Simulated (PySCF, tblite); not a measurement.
**C₃H₇B₂BrO₂: geometry, infrared bands and NMR shifts**

What infrared bands and NMR shifts should C₃H₇B₂BrO₂ (`C=C(C)B(Br)B(O)O`) show?

Computed with tblite 0.8.0 and PySCF 2.14.0, with density-fitted response routines of our own, on a single molecule in the gas phase. Atoms are numbered from 0 throughout.

### Step 1. The starting structure

15 atoms, charge 0, multiplicity 1; geometry from: force field or distance geometry start.

Bonds of the start (Å): C0–C1 1.35, C1–C2 1.52, C1–B3 1.59, B3–Br4 2.01, B3–B5 1.68, B5–O6 1.46, B5–O7 1.45, C0–H8 1.09, C0–H9 1.07, C2–H10 1.12, C2–H11 1.10, C2–H12 1.12, O6–H13 0.99, O7–H14 1.00.

### Step 2. Optimising the geometry with GFN2-xTB

Job settings and geometry (Å):

```
{"job": {"kind": "relax", "xc": "GFN2-xTB", "basis": "xTB"}, "charge": 0, "multiplicity": 1}
C      2.004100     1.065800     0.747900
C      0.964100     0.244500     0.487400
C      1.255900    -1.210000     0.179500
B     -0.526800     0.795400     0.495000
Br    -0.935500     2.653100     1.136000
B     -1.842900    -0.127400     0.003900
O     -1.662700    -1.473700    -0.526300
O     -3.176900     0.439900     0.105300
H      1.849800     2.116900     0.969100
H      3.016200     0.708700     0.738100
H      1.037300    -1.398000    -0.899600
H      2.300000    -1.484900     0.382400
H      0.600300    -1.861900     0.810500
H     -1.553500    -1.353000    -1.502300
H     -3.333700     0.892600    -0.767700
```

Command:

```
$ OMP_NUM_THREADS=1 python probes_run.py task.json out
```

This one command runs all jobs of the session in turn.

The program printed:

```text
step      E/eV     max force
  0    -671.59304    2.563
  1    -671.86271    1.462
  2    -672.00153    1.055
  3    -672.05285    1.033
  4    -672.12365    0.747
  5    -672.15257    0.564
  6    -672.23169    1.291
  7    -672.31615    1.598
  8    -672.40962    1.341
  9    -672.54990    1.022
 10    -672.64945    1.035
 11    -672.69458    1.804
 12    -672.76838    1.772
 13    -672.85783    0.871
 14    -672.93466    0.705
 15    -673.00575    0.914
 16    -673.06779    0.796
 17    -673.13257    0.479
 18    -673.16740    0.436
 19    -673.18716    0.566
 20    -673.20232    0.612
 21    -673.21960    0.398
 22    -673.23564    0.277
 23    -673.24203    0.289
 24    -673.25129    0.260
 25    -673.25714    0.208
 26    -673.26344    0.189
 27    -673.26837    0.204
 28    -673.27274    0.176
 29    -673.27619    0.164
 30    -673.27914    0.129
 31    -673.28143    0.115
 32    -673.28319    0.091
 33    -673.28473    0.086
 34    -673.28632    0.102
 35    -673.28796    0.140
 36    -673.28928    0.113
 37    -673.29008    0.062
 38    -673.29059    0.055
 39    -673.29104    0.063
 40    -673.29147    0.061
 41    -673.29182    0.041
 42    -673.29204    0.041
 43    -673.29223    0.036
 44    -673.29245    0.033
 45    -673.29266    0.031
 46    -673.29279    0.026
 47    -673.29286    0.024
 48    -673.29291    0.021
 49    -673.29298    0.022
 50    -673.29307    0.025
 51    -673.29314    0.020
 52    -673.29321    0.022
 53    -673.29328    0.025
 54    -673.29340    0.028
 55    -673.29359    0.039
 56    -673.29382    0.043
 57    -673.29403    0.033
 58    -673.29423    0.037
 59    -673.29444    0.044
 60    -673.29471    0.047
 61    -673.29500    0.041
 62    -673.29525    0.035
 63    -673.29548    0.043
 64    -673.29573    0.046
 65    -673.29606    0.051
 66    -673.29638    0.037
 67    -673.29660    0.033
 68    -673.29675    0.028
 69    -673.29691    0.037
 70    -673.29705    0.046
 71    -673.29721    0.042
 72    -673.29735    0.031
 73    -673.29754    0.037
 74    -673.29761    0.039
 75    -673.29776    0.028
 76    -673.29783    0.019
 77    -673.29789    0.016
 78    -673.29794    0.016
 79    -673.29798    0.015
 80    -673.29800    0.018
 81    -673.29803    0.014
 82    -673.29811    0.025
 83    -673.29821    0.030
 84    -673.29834    0.029
 85    -673.29842    0.027
 86    -673.29848    0.021
 87    -673.29856    0.028
 88    -673.29868    0.035
 89    -673.29881    0.028
 90    -673.29890    0.028
 91    -673.29897    0.027
 92    -673.29905    0.030
 93    -673.29918    0.044
 94    -673.29937    0.045
 95    -673.29965    0.032
 96    -673.29980    0.020
 97    -673.29989    0.023
 98    -673.29997    0.025
 99    -673.30007    0.025
100    -673.30026    0.040
101    -673.30056    0.047
102    -673.30108    0.065
103    -673.30164    0.069
104    -673.30213    0.110
105    -673.30279    0.122
106    -673.30443    0.106
107    -673.30656    0.132
108    -673.30795    0.092
109    -673.30473    0.498
110    -673.31046    0.095
111    -673.31196    0.079
112    -673.30803    0.716
113    -673.31645    0.070
114    -673.31857    0.082
115    -673.30929    0.841
116    -673.32133    0.077
117    -673.32292    0.085
118    -673.31475    0.835
119    -673.32605    0.096
120    -673.32788    0.120
121    -673.32394    0.747
122    -673.33264    0.121
123    -673.33484    0.129
124    -673.33706    0.422
125    -673.34031    0.092
126    -673.34126    0.072
127    -673.34189    0.098
128    -673.34243    0.055
129    -673.34268    0.063
130    -673.34328    0.054
131    -673.34475    0.163
132    -673.34517    0.074
133    -673.34583    0.067
134    -673.34754    0.172
135    -673.34865    0.104
136    -673.34967    0.134
137    -673.35093    0.118
138    -673.35261    0.100
139    -673.35438    0.090
140    -673.35588    0.172
141    -673.35511    0.281
142    -673.35889    0.113
143    -673.36010    0.117
144    -673.36155    0.093
145    -673.36213    0.089
146    -673.36270    0.056
147    -673.36313    0.062
148    -673.36357    0.050
149    -673.36348    0.145
150    -673.36421    0.061
151    -673.36447    0.049
152    -673.36516    0.044
153    -673.36551    0.055
154    -673.36595    0.066
155    -673.36642    0.043
156    -673.36684    0.038
157    -673.36722    0.037
158    -673.36744    0.042
159    -673.36755    0.066
160    -673.36769    0.022
161    -673.36777    0.032
162    -673.36782    0.023
163    -673.36785    0.013
164    -673.36788    0.017
165    -673.36791    0.013
166    -673.36799    0.012
167    -673.36803    0.013
168    -673.36810    0.013
169    -673.36815    0.016
170    -673.36819    0.012
171    -673.36822    0.012
172    -673.36825    0.010
```

Step by step: (not every step is listed)

| step | energy from step 0 (eV) | largest force (eV/Å) |
| --- | --- | --- |
| 0 | 0.0000 | 2.5631 |
| 1 | -0.2697 | 1.4624 |
| 2 | -0.4085 | 1.0546 |
| 3 | -0.4598 | 1.0330 |
| 4 | -0.5306 | 0.7474 |
| 5 | -0.5595 | 0.5637 |
| 6 | -0.6386 | 1.2906 |
| 7 | -0.7231 | 1.5984 |
| 8 | -0.8166 | 1.3409 |
| 23 | -1.6490 | 0.2887 |
| 38 | -1.6975 | 0.0553 |
| 53 | -1.7002 | 0.0252 |
| 68 | -1.7037 | 0.0282 |
| 83 | -1.7052 | 0.0299 |
| 98 | -1.7069 | 0.0250 |
| 113 | -1.7234 | 0.0703 |
| 128 | -1.7494 | 0.0551 |
| 143 | -1.7671 | 0.1174 |
| 158 | -1.7744 | 0.0419 |
| 167 | -1.7750 | 0.0130 |
| 168 | -1.7751 | 0.0132 |
| 169 | -1.7751 | 0.0157 |
| 170 | -1.7752 | 0.0124 |
| 171 | -1.7752 | 0.0121 |
| 172 | -1.7752 | 0.0105 |

Close pairs (by a distance rule), those that changed most:

| bond | before (Å) | after (Å) | change (Å) |
| --- | --- | --- | --- |
| B3–Br4 | 2.007 | 1.882 | -0.125 |
| B5–O6 | 1.458 | 1.361 | -0.097 |
| B5–O7 | 1.453 | 1.361 | -0.092 |
| O7–H14 | 0.996 | 0.960 | -0.036 |
| C2–H12 | 1.119 | 1.089 | -0.030 |
| C1–B3 | 1.589 | 1.560 | -0.030 |
| O6–H13 | 0.989 | 0.960 | -0.029 |
| C2–H10 | 1.117 | 1.089 | -0.028 |

The next job starts from the end point, and lists it.

### Step 3. Infrared spectrum with GFN2-xTB

Job settings and geometry (Å):

```
{"job": {"kind": "ir", "xc": "GFN2-xTB", "basis": "xTB"}, "charge": 0, "multiplicity": 1}
C      2.130855     1.027785     0.783056
C      1.024354     0.311837     0.553826
C      1.106073    -1.193060     0.534140
B     -0.363459     0.957990     0.255124
Br    -0.579938     2.792634     0.613090
B     -1.665859     0.091618    -0.388462
O     -1.827647     0.052625    -1.739335
O     -2.528512    -0.546106     0.448793
H      2.124179     2.105764     0.803809
H      3.090414     0.562111     0.949698
H      0.829687    -1.565465    -0.451242
H      2.107842    -1.540876     0.775570
H      0.401987    -1.611406     1.251672
H     -2.586580    -0.426445    -2.080272
H     -3.267810    -1.011016     0.049862
```

The program printed:

```text
mode    cm-1     km/mol
  1      25.7      0.12
  2      29.8      0.66
  3      79.3      2.46
  4     105.8      0.17
  5     131.3      1.09
  6     161.5      0.81
  7     280.1      1.75
  8     291.6      6.10
  9     337.5      2.85
 10     453.6     14.94
 11     492.9     31.64
 12     539.8     56.85
 13     547.9     26.84
 14     573.5      0.03
 15     628.7    324.22
 16     653.1     12.60
 17     838.2     40.73
 18     908.1     43.94
 19     925.2    105.93
 20     927.5    131.31
 21     967.1     35.00
 22     990.9     20.76
 23    1027.1     31.69
 24    1040.6      1.56
 25    1188.0    349.76
 26    1221.9     71.88
 27    1248.4      4.01
 28    1397.8      5.21
 29    1420.3     21.27
 30    1476.6      6.56
 31    1489.1      6.54
 32    1637.5     39.09
 33    3009.8     24.73
 34    3023.7     14.65
 35    3032.4     25.98
 36    3078.8     28.33
 37    3110.1     44.80
 38    3558.7      6.75
 39    3559.9      7.35
```

Which atoms move in the most intense modes:

| cm⁻¹ | km/mol | atoms |
| --- | --- | --- |
| 540 | 56.9 | B3 44 %, C1 22 % |
| 629 | 324.2 | H14 28 %, H13 27 %, B5 24 %, O7 10 % |
| 908 | 43.9 | B3 43 %, C2 21 %, C0 11 % |
| 925 | 105.9 | H9 31 %, H8 27 %, C0 20 % |
| 928 | 131.3 | H13 37 %, H14 36 % |
| 1188 | 349.8 | B5 70 %, O6 15 %, O7 14 % |
| 1222 | 71.9 | B5 51 % |
| 3110 | 44.8 | H8 78 %, H9 13 % |

### Step 4. Shielding tensors: PBE0/pcSseg-1

The job, as its differences from that of step 3:

```diff
@@ -1,2 +1,2 @@
-{"job": {"kind": "ir", "xc": "GFN2-xTB", "basis": "xTB"}, "charge": 0, "multiplicity": 1}
+{"job": {"kind": "nmr", "xc": "PBE0", "basis": "pcSseg-1"}, "charge": 0, "multiplicity": 1}
 C      2.130855     1.027785     0.783056
```

With the program's defaults for keys left out, this is: GIAO PBE0/pcSseg-1 NMR shielding, non-relativistic, gas phase.

The program printed:

```text
coarse grid: 60896 points
cycle   1  E = -2891.8144957163  dE = -1.611e-01  |g| = 1.119e+00  |ddm| = 3.663e+00
cycle   2  E = -2891.7090960630  dE =  1.054e-01  |g| = 1.242e+00  |ddm| = 1.579e+00
cycle   3  E = -2891.9649872394  dE = -2.559e-01  |g| = 1.862e-01  |ddm| = 1.004e+00
cycle   4  E = -2891.9705835564  dE = -5.596e-03  |g| = 3.573e-02  |ddm| = 1.124e-01
cycle   5  E = -2891.9707617729  dE = -1.782e-04  |g| = 1.307e-02  |ddm| = 3.140e-02
cycle   6  E = -2891.9708042391  dE = -4.247e-05  |g| = 4.067e-03  |ddm| = 1.448e-02
cycle   7  E = -2891.9708081618  dE = -3.923e-06  |g| = 1.294e-03  |ddm| = 4.696e-03
final grid: 129136 points
cycle   8  E = -2891.9708638476  dE =  7.234e-07  |g| = 2.148e-03  |ddm| = 3.739e-03
cycle   9  E = -2891.9708612358  dE =  2.612e-06  |g| = 3.811e-03  |ddm| = 5.594e-03
cycle  10  E = -2891.9708650518  dE = -3.816e-06  |g| = 3.106e-04  |ddm| = 3.499e-03
cycle  11  E = -2891.9708650771  dE = -2.524e-08  |g| = 2.498e-05  |ddm| = 2.956e-04
cycle  12  E = -2891.9708650772  dE = -9.732e-11  |g| = 6.009e-06  |ddm| = 2.534e-05
converged SCF energy = -2891.9708650772

GIAO shielding tensors (ppm)
atom      isotropic    diamagn.    paramagn.     s11        s22        s33       span
  0 C       43.346     252.786    -209.441    -60.530     40.612    149.955    210.485
  1 C       28.820     258.742    -229.922    -90.573      0.322    176.712    267.286
  2 C      158.492     247.867     -89.375    139.819    152.340    183.317     43.498
  3 B       23.364     190.157    -166.794    -43.510      1.514    112.087    155.597
  4 Br    2113.562    3125.357   -1011.795   1362.849   2107.117   2870.721   1507.871
  5 B       72.395     198.172    -125.776     49.627     62.236    105.323     55.696
  6 O      201.558     386.252    -184.694    107.988    246.153    250.532    142.544
  7 O      201.607     385.477    -183.870    108.195    245.955    250.672    142.478
  8 H       24.982      31.239      -6.257     21.627     23.403     29.917      8.289
  9 H       25.469      30.623      -5.154     23.150     24.883     28.376      5.226
 10 H       29.298      31.142      -1.844     25.411     28.800     33.681      8.270
 11 H       29.689      30.608      -0.919     25.598     28.799     34.670      9.073
 12 H       29.234      30.362      -1.128     25.391     28.773     33.538      8.147
 13 H       28.132      30.204      -2.071     22.644     23.958     37.795     15.151
 14 H       28.088      29.976      -1.888     22.591     23.945     37.728     15.137
```

Wall time 55 s (1 thread of Arm Neoverse N1, shared host); peak memory 0.91 GiB.

The references, computed at this level on geometries of the same kind, shield at (ppm): 1H TMS 31.72, 13C TMS 186.9, 17O H2O 336.1, 11B BF3·OEt2 100.1, 79Br HBr 2622. Their shielding less the atom's gives the shift. The references are single molecules in the gas phase, so shifts against H2O, NH3, PH3, H3PO4 or CFCl3 are not on the usual liquid scales and can be off by tens of ppm. Atoms listed in one row are averaged.

| atoms | environment | σ (ppm) | δ (ppm) | δ scaled to CDCl3 |
| --- | --- | --- | --- | --- |
| C1 | fully substituted alkene carbon | 28.8 | 158.1 | 152.4 |
| C0 | terminal =CH2 carbon | 43.3 | 143.6 | 138.2 |
| C2 | allylic methyl carbon | 158.5 | 28.4 | 25.8 |
| H8 | hydrogen on a terminal =CH2 carbon | 24.98 | 6.73 | 6.45 |
| H9 | hydrogen on a terminal =CH2 carbon | 25.47 | 6.25 | 6.00 |
| H13, H14 | hydrogen on an oxygen bonded to B | 28.11 | 3.61 | – |
| H10, H11, H12 | hydrogen on an allylic methyl carbon | 29.41 | 2.31 | 2.28 |
| B3 | boron bonded to C, B, Br | 23.4 | 76.7 | – |
| B5 | boron bonded to B, 2 O | 72.4 | 27.7 | – |
| Br4 | bromine bonded to B | 2114 | 508 | – |
| O6, O7 | oxygen bonded to B, H | 201.6 | 134.5 | – |

The scaled column applies a straight-line fit of computed shieldings to shifts measured in CDCl3, with any fitted terms for Cl, Br or S neighbours (root-mean-square error 0.16 ppm for H, 1.9 ppm for C).

Charges from the same density, by scheme (e):

| atoms | Mulliken | IAO | Hirshfeld | ESP fit |
| --- | --- | --- | --- | --- |
| C0 | -0.06 | -0.25 | -0.08 | -0.54 |
| C1 | -0.57 | -0.10 | -0.07 | 0.32 |
| C2 | -0.19 | -0.42 | -0.12 | -0.56 |
| B3 | 0.45 | 0.00 | 0.09 | 0.01 |
| Br4 | -0.26 | 0.01 | -0.03 | -0.11 |
| B5 | 0.42 | 0.39 | 0.17 | 0.48 |
| O6, O7 | -0.42 | -0.54 | -0.26 | -0.65 |

Mayer bond orders: C0–C1 1.93, C1–C2 1.06, C1–B3 0.96, B3–Br4 1.11, B3–B5 0.89, B5–O6 1.23, B5–O7 1.22.

### Step 5. What came out

```
                                                               quantity                       value
                              strongest single infrared mode (GFN2-xTB)       1188 cm⁻¹, 350 km/mol
                                           zero-point energy (GFN2-xTB)               66.3 kcal/mol
                                 13C shifts against TMS (PBE0/pcSseg-1)      158.1, 143.6, 28.4 ppm
 1H shifts against TMS (PBE0/pcSseg-1, means over atoms taken as alike)  6.73, 6.25, 3.61, 2.31 ppm
                            11B shifts against BF3·OEt2 (PBE0/pcSseg-1)              76.7, 27.7 ppm
                                79Br shifts against HBr (PBE0/pcSseg-1)                     508 ppm
17O shifts against H2O (PBE0/pcSseg-1, means over atoms taken as alike)                   134.5 ppm
```

What this shows: The optimisation took 172 steps and gained 1.775 eV; among the close pairs (by a distance rule), B3–Br4 changed most, from 2.007 to 1.882 Å. All 39 modes are real, so the xTB geometry is a minimum. The strongest single mode, at 1188 cm⁻¹, moves mainly B5. Unscaled tight-binding wavenumbers are off by several per cent, some by more. Its intensities can rank the bands wrongly. C1 (fully substituted alkene carbon) lies farthest downfield among carbon, at 158.1 ppm; an sp2 carbon of a C=C bond. At PBE0/pcSseg-1: The largest span, 1508 ppm, is at Br4, where the paramagnetic term is -1012 ppm. Spin-orbit coupling is left out, which matters for shieldings and couplings at and beside the heavy atoms.
